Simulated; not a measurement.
# V: one candidate structure, part 3 of 3

Aim: relax V from this start, hcp type (P6_3/mmc, No. 194), and see where it ends.

DFT PBEsol, scalar-relativistic, plane waves, PAW. Earlier steps stand in the parts before.

## (4) Full relaxation

Contents of input.yaml:

```yaml
crystal:
  lattice:
    - [2.573174867, 0.0, 0.0]
    - [-1.2865874335, 2.2284348032, 0.0]
    - [0.0, 0.0, 4.6464490308]
  atoms:
    - { symbol: V, position: [0.3333333333, 0.6666666667, 0.25] }
    - { symbol: V, position: [0.6666666667, 0.3333333333, 0.75] }
basis:
  ecutwfc: 420
kpoints:
  mp_grid: { grid: [24, 24, 12] }
hamiltonian:
  xc: pbesol
scf:
  occupations: { method: gaussian, width: 0.1 }
output:
  forces: true
  stress: true
  eigenvalues: true
relax:
  adjacent_minimum: "off"
  f_tol: 0.01
  max_steps: 80
  cell: { stress_tol: 0.05 }
```

What it wrote, shortened:

```text
Warning: RAYON_NUM_THREADS=1 ignored (pool sized by the plan → 1); use --threads N
[...]
Pseudopotentials: kind: paw
Pseudopotential: V, paw, valence charge 13, recommended cutoff 420 eV (normal), V.paw
Functional definition: PBEsol
[...]
Crystal: 2 atoms, lattice volume = 26.643 Å³
Basis set: ecut = 420 eV, 513 PW (Γ), exchange–correlation on 36×36×64 points (8 copies of the dense FFT grid, shifted against one another)
[...]
--- Relaxed structure (3 steps of the walk, 3 accepted, 1 SCFs on fresh bases) ---
  F+E_penalty+E_count = -5770.04858315 eV   max|allowed force component| = 2.220e-16 eV/Å   (the final SCF, on the basis selected at the relaxed cell)
  cell:  # Å, volume = 26.6232 Å³
    - [2.5735850352021425, 0.0, 0.0]
    - [-1.2867925176010713, 2.2287900192845247, 0.0]
    - [0.0, 0.0, 4.641433833994093]
  atoms:
    - { symbol: V, position: [0.33333333333333337, 0.6666666666666667, 0.25] }
    - { symbol: V, position: [0.6666666666666667, 0.33333333333333337, 0.7500000000000001] }
```

Wall time 21 s (1 thread of an x86-64 CPU, shared host); peak memory 0.59 GiB.

The steps of the relaxation:

| step | energy from step 1 (eV/cell) | largest force component (eV/Å) | pressure (GPa) | volume (Å³) |
| --- | --- | --- | --- | --- |
| 1 | 0.0000 | 0.0000 | -0.12 | 26.64 |
| 2 | 0.0000 | 0.0000 | 0.07 | 26.62 |
| 3 | 0.0000 | 0.0000 | 0.03 | 26.62 |
| 4 | 0.0000 | 0.0000 | 0.03 | 26.62 |

Step 1 is the start. Step 4 repeats the geometry before it on a plane-wave basis chosen anew for that cell, so its energy need not be comparable with the rows above.

|  | before | after | change |
| --- | --- | --- | --- |
| a (Å) | 2.573 | 2.574 | 0.0 % |
| b (Å) | 2.573 | 2.574 | 0.0 % |
| c (Å) | 4.646 | 4.641 | -0.1 % |
| volume (Å³/atom) | 13.32 | 13.31 | -0.1 % |
| shortest distance (Å) | 2.573 | 2.574 | 0.0 % |
| space group (0.01 Å) | P6_3/mmc | P6_3/mmc | same |

The run keeps the 24 symmetry operations of the start, so it could not have lowered the symmetry.

## (5) Results

The summary covers parts 1 to 3. Changes of volume or cell count from the first structure of part 1.

```
       quantity                                                                       value
           cell  a = 2.574 Å, b = 2.574 Å, c = 4.641 Å, α = 90.00°, β = 90.00°, γ = 120.00°
    space group                                                          P6_3/mmc (No. 194)
         volume                                                               13.31 Å³/atom
gap on the mesh                                                                none (metal)
```

In words: The space group stayed P6_3/mmc, and from the first guess the volume went from 15.13 to 13.31 Å³/atom.
